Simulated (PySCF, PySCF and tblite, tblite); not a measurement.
# 5-bromopyrimidine (C4H3BrN2): thermal averages from dynamics

Aim: average properties of 5-bromopyrimidine (C4H3BrN2) (`Brc1cncnc1`) over classical trajectories at several temperatures.

Computed with tblite 0.8.0 (tight binding) and PySCF 2.14.0 (DFT, with response routines of our own); each step states its level. Atoms count from 0 throughout.

### Step 1. The starting structure

10 atoms, charge 0, multiplicity 1; geometry from: force field or distance geometry start.

Bonds of the start (Å): Br0–C1 1.96, C1–C2 1.32, C1–C6 1.38, C2–H7 1.13, C2–N3 1.38, C4–H8 1.07, C4–N5 1.33, C6–H9 1.10, N3–C4 1.38, N5–C6 1.39.

### Step 2. GFN2-xTB relaxation, lowest of a short conformer search

The job: settings as JSON, then the geometry in Å.

```
{"job": {"xc": "GFN2-xTB", "basis": "xTB", "kind": "relax"}, "charge": 0, "multiplicity": 1}
Br     2.921700     0.425800     0.181900
C      0.987000     0.157800     0.020900
C      0.203300     1.221700     0.046800
N     -1.163800     1.065400    -0.089200
C     -1.635400    -0.231100    -0.085300
N     -0.860100    -1.315400    -0.101900
C      0.514200    -1.135600    -0.017300
H      0.587400     2.280800     0.100100
H     -2.679300    -0.426100    -0.182300
H      1.160600    -2.024600     0.036300
```

The run is started by

```console
$ OMP_NUM_THREADS=1 python ens_run.py task.json out
```

The driver reads the study from task.json and runs its stages one after another.

The program printed:

```text
step      E/eV     max force
  0    -543.74946    4.953
  1    -544.11827    2.014
  2    -544.19430    0.815
  3    -544.24448    0.560
  4    -544.25902    0.283
  5    -544.26354    0.216
  6    -544.26600    0.212
  7    -544.26964    0.166
  8    -544.27090    0.089
  9    -544.27147    0.054
 10    -544.27169    0.042
 11    -544.27178    0.024
 12    -544.27181    0.016
 13    -544.27185    0.018
 14    -544.27190    0.029
 15    -544.27194    0.022
 16    -544.27196    0.011
 17    -544.27196    0.011
 18    -544.27197    0.009
 19    -544.27197    0.005
 20    -544.27198    0.003
```

Relaxing gained 0.523 eV and moved the atoms by 0.06 Å on average (rms).

### Step 3. Shieldings, minimum: PBE/pcSseg-1 in tetrahydrofuran

The job: settings as JSON, then the geometry in Å.

```
{"job": {"kind": "nmr", "xc": "PBE", "basis": "pcSseg-1", "pop": false, "solvent": "tetrahydrofuran"}, "charge": 0, "multiplicity": 1}
Br     2.911453     0.412698     0.174315
C      1.039910     0.148254     0.057550
C      0.157134     1.222113     0.030004
N     -1.145601     1.028923    -0.054386
C     -1.570830    -0.220422    -0.111096
N     -0.813956    -1.302784    -0.089168
C      0.491343    -1.127834    -0.004798
H      0.499607     2.247426     0.076317
H     -2.639225    -0.371429    -0.181784
H      1.105696    -2.018328     0.012933
```

The program printed:

```text
coarse grid: 45712 points
cycle   1  E = -2836.8457976642  dE = -7.249e-02  |g| = 9.006e-01  |ddm| = 3.465e+00
cycle   2  E = -2836.7877451137  dE =  5.805e-02  |g| = 8.143e-01  |ddm| = 1.369e+00
cycle   3  E = -2836.8488071969  dE = -6.106e-02  |g| = 4.288e-01  |ddm| = 1.208e+00
cycle   4  E = -2836.8871233449  dE = -3.832e-02  |g| = 1.106e-01  |ddm| = 4.230e-01
cycle   5  E = -2836.8891338808  dE = -2.011e-03  |g| = 3.967e-02  |ddm| = 1.253e-01
cycle   6  E = -2836.8895371063  dE = -4.032e-04  |g| = 1.131e-02  |ddm| = 4.298e-02
cycle   7  E = -2836.8895673538  dE = -3.025e-05  |g| = 2.101e-03  |ddm| = 1.199e-02
cycle   8  E = -2836.8895685365  dE = -1.183e-06  |g| = 6.792e-04  |ddm| = 2.812e-03
final grid: 96008 points
cycle   9  E = -2836.8896129351  dE =  1.237e-07  |g| = 1.093e-03  |ddm| = 2.424e-03
cycle  10  E = -2836.8896122964  dE =  6.387e-07  |g| = 1.986e-03  |ddm| = 2.083e-03
cycle  11  E = -2836.8896131877  dE = -8.913e-07  |g| = 1.952e-04  |ddm| = 1.400e-03
cycle  12  E = -2836.8896131946  dE = -6.938e-09  |g| = 3.826e-05  |ddm| = 1.970e-04
cycle  13  E = -2836.8896131949  dE = -3.124e-10  |g| = 7.241e-06  |ddm| = 3.560e-05
converged SCF energy = -2836.8896131949

GIAO shielding tensors (ppm)
atom      isotropic    diamagn.    paramagn.     s11        s22        s33       span
  0 Br    1990.908    3121.785   -1130.877   1547.263   1616.979   2808.481   1261.218
  1 C       35.116     260.873    -225.757    -55.694     48.701    112.341    168.035
  2 C       20.394     247.299    -226.905    -79.939     14.005    127.116    207.055
  3 N      -66.006     332.272    -398.278   -299.302   -153.724    255.009    554.312
  4 C       22.948     252.888    -229.940    -65.577     11.339    123.083    188.660
  5 N      -66.030     332.270    -398.300   -299.341   -153.754    255.005    554.345
  6 C       20.396     247.301    -226.905    -79.933     14.001    127.119    207.053
  7 H       22.618      29.348      -6.730     17.775     20.717     29.362     11.587
  8 H       22.317      28.801      -6.484     17.780     23.845     25.325      7.545
  9 H       22.618      29.351      -6.733     17.774     20.721     29.358     11.584
```

It took 12 s on 1 thread of AMD EPYC 7B13, shared host; peak memory 0.67 GiB.

In short: HOMO -6.14 eV, LUMO -2.47 eV; dipole 1.25 D.

### Step 4. Langevin dynamics, 220 K

Changed since step 3:

```diff
@@ -1,2 +1,2 @@
-{"job": {"kind": "nmr", "xc": "PBE", "basis": "pcSseg-1", "pop": false, "solvent": "tetrahydrofuran"}, "charge": 0, "multiplicity": 1}
+{"job": {"dt": 1.5, "steps": 8000, "equilibration": 400, "friction": 0.005, "h_mass": 4.0, "temperature": 220, "xc": "GFN2-xTB", "basis": "xTB", "kind": "md"}, "charge": 0, "multiplicity": 1}
 Br     2.911453     0.412698     0.174315
```

The program printed:

```text
t/fs     T/K   E - E0/eV
     0.0    223.3    -0.0000
   525.0    212.1     0.1786
  1050.0    198.3     0.2427
  1575.0    193.7     0.2517
  2100.0    294.3     0.1310
  2625.0    249.3     0.1724
  3150.0    144.2     0.2214
  3675.0    268.5     0.1831
  4200.0    155.7     0.2799
  4725.0    199.1     0.1800
  5250.0    226.5     0.2060
  5775.0    241.1     0.2317
  6300.0    192.9     0.2152
  6825.0    295.0     0.2872
  7350.0    198.6     0.2285
  7875.0    191.5     0.2045
  8400.0    200.9     0.2010
  8925.0    359.1     0.1241
  9450.0    274.9     0.2540
  9975.0    216.3     0.2159
 10500.0    261.1     0.2499
 11025.0    164.5     0.4101
 11550.0    315.6     0.2118
 12075.0    305.9     0.1819
 12600.0    298.1     0.1737
```

### Step 5. Shieldings, MD frame at 1456.5 fs, 220 K: PBE/pcSseg-1 in tetrahydrofuran

The job: settings as JSON, then the geometry in Å.

```
{"job": {"kind": "nmr", "xc": "PBE", "basis": "pcSseg-1", "pop": false, "solvent": "tetrahydrofuran"}, "charge": 0, "multiplicity": 1}
Br     2.132949     0.916535     0.957662
C      0.549866    -0.039951     1.223086
C     -0.034654    -0.073410     2.470919
N     -1.117571    -0.790668     2.630621
C     -1.594762    -1.459624     1.620351
N     -1.140576    -1.380380     0.347609
C     -0.144892    -0.590630     0.113877
H      0.324263     0.484868     3.315005
H     -2.451755    -2.053054     1.791441
H      0.193844    -0.431688    -0.884912
```

The program printed:

```text
coarse grid: 45712 points
cycle   1  E = -2836.8351217015  dE = -5.979e-03  |g| = 9.033e-01  |ddm| = 3.474e+00
cycle   2  E = -2836.7740823928  dE =  6.104e-02  |g| = 8.257e-01  |ddm| = 1.389e+00
cycle   3  E = -2836.8403514706  dE = -6.627e-02  |g| = 4.249e-01  |ddm| = 1.228e+00
cycle   4  E = -2836.8782089666  dE = -3.786e-02  |g| = 1.072e-01  |ddm| = 4.229e-01
cycle   5  E = -2836.8800749054  dE = -1.866e-03  |g| = 3.988e-02  |ddm| = 1.237e-01
cycle   6  E = -2836.8804777061  dE = -4.028e-04  |g| = 1.170e-02  |ddm| = 4.310e-02
cycle   7  E = -2836.8805104107  dE = -3.270e-05  |g| = 2.114e-03  |ddm| = 1.282e-02
cycle   8  E = -2836.8805116346  dE = -1.224e-06  |g| = 6.892e-04  |ddm| = 2.916e-03
final grid: 96008 points
cycle   9  E = -2836.8805214220  dE =  1.632e-07  |g| = 1.138e-03  |ddm| = 2.215e-03
cycle  10  E = -2836.8805205996  dE =  8.224e-07  |g| = 2.151e-03  |ddm| = 2.460e-03
cycle  11  E = -2836.8805216985  dE = -1.099e-06  |g| = 2.774e-04  |ddm| = 1.755e-03
cycle  12  E = -2836.8805217151  dE = -1.666e-08  |g| = 7.050e-05  |ddm| = 2.950e-04
cycle  13  E = -2836.8805217162  dE = -1.089e-09  |g| = 7.908e-06  |ddm| = 6.704e-05
cycle  14  E = -2836.8805217162  dE = -1.273e-11  |g| = 4.759e-06  |ddm| = 1.004e-05
converged SCF energy = -2836.8805217162

GIAO shielding tensors (ppm)
atom      isotropic    diamagn.    paramagn.     s11        s22        s33       span
  0 Br    2030.166    3122.737   -1092.571   1595.909   1734.133   2760.455   1164.546
  1 C       35.883     260.902    -225.019    -57.767     42.951    122.464    180.231
  2 C       25.486     247.210    -221.723    -75.380     24.636    127.203    202.583
  3 N      -55.799     333.689    -389.488   -294.202   -143.520    270.325    564.528
  4 C       25.879     252.888    -227.009    -59.231     12.943    123.926    183.157
  5 N      -70.433     331.058    -401.492   -318.655   -153.406    260.761    579.415
  6 C       19.747     249.494    -229.747    -83.156     17.112    125.284    208.440
  7 H       22.686      29.214      -6.528     17.879     20.795     29.384     11.505
  8 H       22.731      28.461      -5.730     18.240     24.070     25.882      7.642
  9 H       22.632      31.166      -8.534     18.257     20.141     29.497     11.240
```

Wall time 12 s (1 thread of AMD EPYC 7B13, shared host); peak memory 0.69 GiB.

Key values: HOMO -6.03 eV, LUMO -2.36 eV; dipole 1.22 D.

### Step 6. Shieldings, MD frame at 3171 fs, 220 K: PBE/pcSseg-1 in tetrahydrofuran

The job: settings as JSON, then the geometry in Å.

```
{"job": {"kind": "nmr", "xc": "PBE", "basis": "pcSseg-1", "pop": false, "solvent": "tetrahydrofuran"}, "charge": 0, "multiplicity": 1}
Br     1.981790     1.921477     0.933699
C      0.940294     0.461165     0.319388
C      0.382367    -0.477281     1.132009
N     -0.290121    -1.517159     0.662984
C     -0.448863    -1.560724    -0.663211
N     -0.038692    -0.647106    -1.549739
C      0.657874     0.365092    -1.053532
H      0.631164    -0.582912     2.212259
H     -1.006223    -2.367622    -1.006077
H      1.099737     1.142169    -1.707848
```

The program printed:

```text
coarse grid: 45712 points
cycle   1  E = -2836.8420766531  dE = -1.084e-01  |g| = 8.957e-01  |ddm| = 3.451e+00
cycle   2  E = -2836.7921261605  dE =  4.995e-02  |g| = 7.871e-01  |ddm| = 1.277e+00
cycle   3  E = -2836.8443268763  dE = -5.220e-02  |g| = 4.233e-01  |ddm| = 1.121e+00
cycle   4  E = -2836.8814855397  dE = -3.716e-02  |g| = 1.086e-01  |ddm| = 4.036e-01
cycle   5  E = -2836.8833756058  dE = -1.890e-03  |g| = 3.856e-02  |ddm| = 1.222e-01
cycle   6  E = -2836.8837505854  dE = -3.750e-04  |g| = 1.154e-02  |ddm| = 4.347e-02
cycle   7  E = -2836.8837815455  dE = -3.096e-05  |g| = 2.253e-03  |ddm| = 1.241e-02
cycle   8  E = -2836.8837828126  dE = -1.267e-06  |g| = 8.919e-04  |ddm| = 3.130e-03
final grid: 96008 points
cycle   9  E = -2836.8837695831  dE =  7.067e-07  |g| = 1.955e-03  |ddm| = 2.938e-03
cycle  10  E = -2836.8837646152  dE =  4.968e-06  |g| = 4.904e-03  |ddm| = 6.142e-03
cycle  11  E = -2836.8837704748  dE = -5.860e-06  |g| = 3.722e-04  |ddm| = 4.528e-03
cycle  12  E = -2836.8837705019  dE = -2.708e-08  |g| = 6.661e-05  |ddm| = 3.221e-04
cycle  13  E = -2836.8837705029  dE = -1.050e-09  |g| = 8.930e-06  |ddm| = 6.256e-05
cycle  14  E = -2836.8837705029  dE = -9.095e-13  |g| = 6.033e-06  |ddm| = 1.327e-05
converged SCF energy = -2836.8837705029

GIAO shielding tensors (ppm)
atom      isotropic    diamagn.    paramagn.     s11        s22        s33       span
  0 Br    1964.587    3122.013   -1157.426   1531.152   1544.768   2817.841   1286.689
  1 C       35.409     261.311    -225.902    -55.321     52.712    108.837    164.158
  2 C       22.702     246.156    -223.454    -73.059     13.695    127.471    200.530
  3 N      -72.819     332.310    -405.129   -297.904   -173.655    253.103    551.007
  4 C       19.466     252.316    -232.850    -73.686      4.784    127.301    200.987
  5 N      -67.566     331.617    -399.183   -299.140   -154.422    250.865    550.005
  6 C       14.570     248.186    -233.616    -86.538      9.112    121.136    207.674
  7 H       22.265      28.144      -5.879     16.772     21.604     28.418     11.646
  8 H       22.875      30.175      -7.300     18.942     23.250     26.432      7.490
  9 H       22.132      28.617      -6.485     17.327     19.604     29.466     12.139
```

Run time: 13 s. Hardware: 1 thread of AMD EPYC 7B13, shared host; peak memory 0.69 GiB.

This run: HOMO -6.23 eV, LUMO -2.54 eV; dipole 1.27 D.

### Step 7. Shieldings, MD frame at 4885.5 fs, 220 K: PBE/pcSseg-1 in tetrahydrofuran

The job: settings as JSON, then the geometry in Å.

```
{"job": {"kind": "nmr", "xc": "PBE", "basis": "pcSseg-1", "pop": false, "solvent": "tetrahydrofuran"}, "charge": 0, "multiplicity": 1}
Br     1.242839     2.133942    -0.454697
C      0.231859     0.505425    -0.475856
C     -0.866293     0.300859     0.418552
N     -1.735304    -0.663564     0.192978
C     -1.536920    -1.350986    -0.919691
N     -0.511658    -1.287980    -1.747317
C      0.359060    -0.326975    -1.539169
H     -1.052710     0.958595     1.261626
H     -2.305526    -2.055807    -1.197734
H      1.189886    -0.178545    -2.193608
```

The program printed:

```text
coarse grid: 45712 points
cycle   1  E = -2836.8380576591  dE = -6.673e-02  |g| = 8.992e-01  |ddm| = 3.414e+00
cycle   2  E = -2836.7780076140  dE =  6.005e-02  |g| = 8.153e-01  |ddm| = 1.281e+00
cycle   3  E = -2836.8377132741  dE = -5.971e-02  |g| = 4.412e-01  |ddm| = 1.156e+00
cycle   4  E = -2836.8791982719  dE = -4.148e-02  |g| = 1.114e-01  |ddm| = 4.220e-01
cycle   5  E = -2836.8812482513  dE = -2.050e-03  |g| = 4.136e-02  |ddm| = 1.295e-01
cycle   6  E = -2836.8816800645  dE = -4.318e-04  |g| = 1.204e-02  |ddm| = 4.550e-02
cycle   7  E = -2836.8817124007  dE = -3.234e-05  |g| = 2.514e-03  |ddm| = 1.271e-02
cycle   8  E = -2836.8817140478  dE = -1.647e-06  |g| = 8.115e-04  |ddm| = 3.175e-03
final grid: 96008 points
cycle   9  E = -2836.8817503425  dE =  2.882e-07  |g| = 1.490e-03  |ddm| = 2.985e-03
cycle  10  E = -2836.8817483508  dE =  1.992e-06  |g| = 3.280e-03  |ddm| = 3.822e-03
cycle  11  E = -2836.8817507996  dE = -2.449e-06  |g| = 4.211e-04  |ddm| = 2.828e-03
cycle  12  E = -2836.8817508363  dE = -3.669e-08  |g| = 7.764e-05  |ddm| = 3.901e-04
cycle  13  E = -2836.8817508378  dE = -1.478e-09  |g| = 7.980e-06  |ddm| = 7.491e-05
cycle  14  E = -2836.8817508378  dE = -2.592e-11  |g| = 5.206e-06  |ddm| = 1.054e-05
converged SCF energy = -2836.8817508378

GIAO shielding tensors (ppm)
atom      isotropic    diamagn.    paramagn.     s11        s22        s33       span
  0 Br    1925.524    3122.433   -1196.909   1473.479   1511.214   2791.879   1318.399
  1 C       31.489     258.597    -227.108    -61.148     51.399    104.216    165.364
  2 C       14.715     248.910    -234.195    -87.621      5.158    126.608    214.230
  3 N      -65.969     331.683    -397.652   -289.548   -158.244    249.887    539.435
  4 C       22.132     251.554    -229.422    -64.501      7.146    123.751    188.253
  5 N      -57.195     332.487    -389.682   -285.141   -143.062    256.618    541.759
  6 C       24.372     248.372    -224.000    -78.246     22.789    128.572    206.817
  7 H       22.481      29.717      -7.236     17.798     20.714     28.931     11.133
  8 H       22.507      27.738      -5.231     17.764     24.172     25.584      7.821
  9 H       22.867      29.782      -6.914     17.865     20.461     30.276     12.412
```

Wall time 13 s (1 thread of AMD EPYC 7B13, shared host); peak memory 0.69 GiB.

In short: HOMO -6.27 eV, LUMO -2.54 eV; dipole 1.17 D.

### Step 8. Shieldings, MD frame at 6600 fs, 220 K: PBE/pcSseg-1 in tetrahydrofuran

The job: settings as JSON, then the geometry in Å.

```
{"job": {"kind": "nmr", "xc": "PBE", "basis": "pcSseg-1", "pop": false, "solvent": "tetrahydrofuran"}, "charge": 0, "multiplicity": 1}
Br    -0.572673     3.293733    -0.777780
C     -2.039125     2.125260    -1.073206
C     -2.331086     1.245019    -0.087798
N     -3.238957     0.317503    -0.251354
C     -3.834859     0.315296    -1.411887
N     -3.666013     1.163127    -2.383772
C     -2.730500     2.095362    -2.237899
H     -1.718547     1.277313     0.847993
H     -4.591035    -0.453904    -1.531702
H     -2.585637     2.765891    -3.019420
```

The program printed:

```text
coarse grid: 45712 points
cycle   1  E = -2836.8335799079  dE =  7.421e-02  |g| = 9.031e-01  |ddm| = 3.503e+00
cycle   2  E = -2836.7815006531  dE =  5.208e-02  |g| = 8.023e-01  |ddm| = 1.426e+00
cycle   3  E = -2836.8433840249  dE = -6.188e-02  |g| = 4.027e-01  |ddm| = 1.229e+00
cycle   4  E = -2836.8767314352  dE = -3.335e-02  |g| = 1.064e-01  |ddm| = 4.148e-01
cycle   5  E = -2836.8785977070  dE = -1.866e-03  |g| = 3.753e-02  |ddm| = 1.187e-01
cycle   6  E = -2836.8789570074  dE = -3.593e-04  |g| = 1.052e-02  |ddm| = 4.222e-02
cycle   7  E = -2836.8789833913  dE = -2.638e-05  |g| = 1.848e-03  |ddm| = 1.120e-02
cycle   8  E = -2836.8789842956  dE = -9.043e-07  |g| = 6.320e-04  |ddm| = 2.677e-03
final grid: 96008 points
cycle   9  E = -2836.8790164740  dE =  1.832e-07  |g| = 1.256e-03  |ddm| = 3.729e-03
cycle  10  E = -2836.8790145819  dE =  1.892e-06  |g| = 3.012e-03  |ddm| = 3.941e-03
cycle  11  E = -2836.8790168445  dE = -2.263e-06  |g| = 2.817e-04  |ddm| = 2.923e-03
cycle  12  E = -2836.8790168597  dE = -1.516e-08  |g| = 4.655e-05  |ddm| = 2.451e-04
cycle  13  E = -2836.8790168601  dE = -4.716e-10  |g| = 5.661e-06  |ddm| = 4.400e-05
converged SCF energy = -2836.8790168601

GIAO shielding tensors (ppm)
atom      isotropic    diamagn.    paramagn.     s11        s22        s33       span
  0 Br    1970.865    3123.748   -1152.883   1488.027   1575.416   2849.152   1361.126
  1 C       41.199     264.373    -223.174    -46.059     58.183    111.474    157.533
  2 C       21.039     253.251    -232.212    -76.694     19.145    120.668    197.362
  3 N      -58.857     330.687    -389.544   -290.566   -140.405    254.399    544.966
  4 C       25.647     252.910    -227.263    -61.136     14.536    123.541    184.677
  5 N      -63.451     335.582    -399.033   -308.073   -143.877    261.597    569.670
  6 C       26.104     243.488    -217.383    -76.429     17.735    137.007    213.435
  7 H       22.181      30.720      -8.540     16.619     20.386     29.537     12.918
  8 H       22.320      27.075      -4.755     17.355     24.218     25.388      8.033
  9 H       23.264      29.484      -6.220     18.857     20.872     30.062     11.204
```

Wall time 13 s (1 thread of AMD EPYC 7B13, shared host); peak memory 0.69 GiB.

Key values: HOMO -6.22 eV, LUMO -2.53 eV; dipole 1.18 D.

### Step 9. Shieldings, MD frame at 8314.5 fs, 220 K: PBE/pcSseg-1 in tetrahydrofuran

The job: settings as JSON, then the geometry in Å.

```
{"job": {"kind": "nmr", "xc": "PBE", "basis": "pcSseg-1", "pop": false, "solvent": "tetrahydrofuran"}, "charge": 0, "multiplicity": 1}
Br    -0.335659     3.267271    -1.603776
C     -1.767588     2.108877    -2.168803
C     -2.971066     2.126196    -1.450932
N     -3.915896     1.230421    -1.741578
C     -3.705778     0.515577    -2.866817
N     -2.623801     0.490055    -3.639780
C     -1.588413     1.230111    -3.227365
H     -3.132353     2.883377    -0.646618
H     -4.510949    -0.078478    -3.276201
H     -0.721952     1.242474    -3.833004
```

The program printed:

```text
coarse grid: 45712 points
cycle   1  E = -2836.8456315554  dE = -1.929e-01  |g| = 8.890e-01  |ddm| = 3.420e+00
cycle   2  E = -2836.7932666091  dE =  5.236e-02  |g| = 7.833e-01  |ddm| = 1.224e+00
cycle   3  E = -2836.8409906895  dE = -4.772e-02  |g| = 4.480e-01  |ddm| = 1.104e+00
cycle   4  E = -2836.8832768058  dE = -4.229e-02  |g| = 1.056e-01  |ddm| = 4.143e-01
cycle   5  E = -2836.8849696928  dE = -1.693e-03  |g| = 3.993e-02  |ddm| = 1.199e-01
cycle   6  E = -2836.8853783498  dE = -4.087e-04  |g| = 1.187e-02  |ddm| = 4.407e-02
cycle   7  E = -2836.8854117399  dE = -3.339e-05  |g| = 2.387e-03  |ddm| = 1.274e-02
cycle   8  E = -2836.8854131562  dE = -1.416e-06  |g| = 9.651e-04  |ddm| = 3.184e-03
final grid: 96008 points
cycle   9  E = -2836.8854104572  dE =  8.923e-07  |g| = 2.183e-03  |ddm| = 3.435e-03
cycle  10  E = -2836.8854039331  dE =  6.524e-06  |g| = 5.587e-03  |ddm| = 6.826e-03
cycle  11  E = -2836.8854115686  dE = -7.636e-06  |g| = 4.379e-04  |ddm| = 5.080e-03
cycle  12  E = -2836.8854116063  dE = -3.765e-08  |g| = 7.317e-05  |ddm| = 3.630e-04
cycle  13  E = -2836.8854116075  dE = -1.252e-09  |g| = 9.614e-06  |ddm| = 7.086e-05
cycle  14  E = -2836.8854116075  dE = -1.364e-11  |g| = 6.890e-06  |ddm| = 1.437e-05
converged SCF energy = -2836.8854116075

GIAO shielding tensors (ppm)
atom      isotropic    diamagn.    paramagn.     s11        s22        s33       span
  0 Br    1925.855    3124.757   -1198.902   1417.548   1523.424   2836.592   1419.043
  1 C       31.922     260.989    -229.067    -55.814     47.521    104.059    159.873
  2 C       14.227     247.407    -233.180    -88.569     10.329    120.920    209.489
  3 N      -77.091     328.420    -405.511   -320.004   -157.014    245.745    565.749
  4 C       17.291     249.092    -231.801    -73.895      4.293    121.475    195.370
  5 N      -75.078     332.962    -408.040   -305.938   -169.336    250.041    555.980
  6 C       20.450     246.220    -225.770    -83.214     14.330    130.233    213.447
  7 H       21.880      28.339      -6.459     17.394     19.687     28.558     11.165
  8 H       22.115      25.373      -3.257     17.631     23.208     25.507      7.876
  9 H       22.831      31.066      -8.235     18.345     20.411     29.736     11.391
```

It took 13 s on 1 thread of AMD EPYC 7B13, shared host; peak memory 0.69 GiB.

In short: HOMO -6.33 eV, LUMO -2.69 eV; dipole 1.18 D.

[end of part 1 of 4]
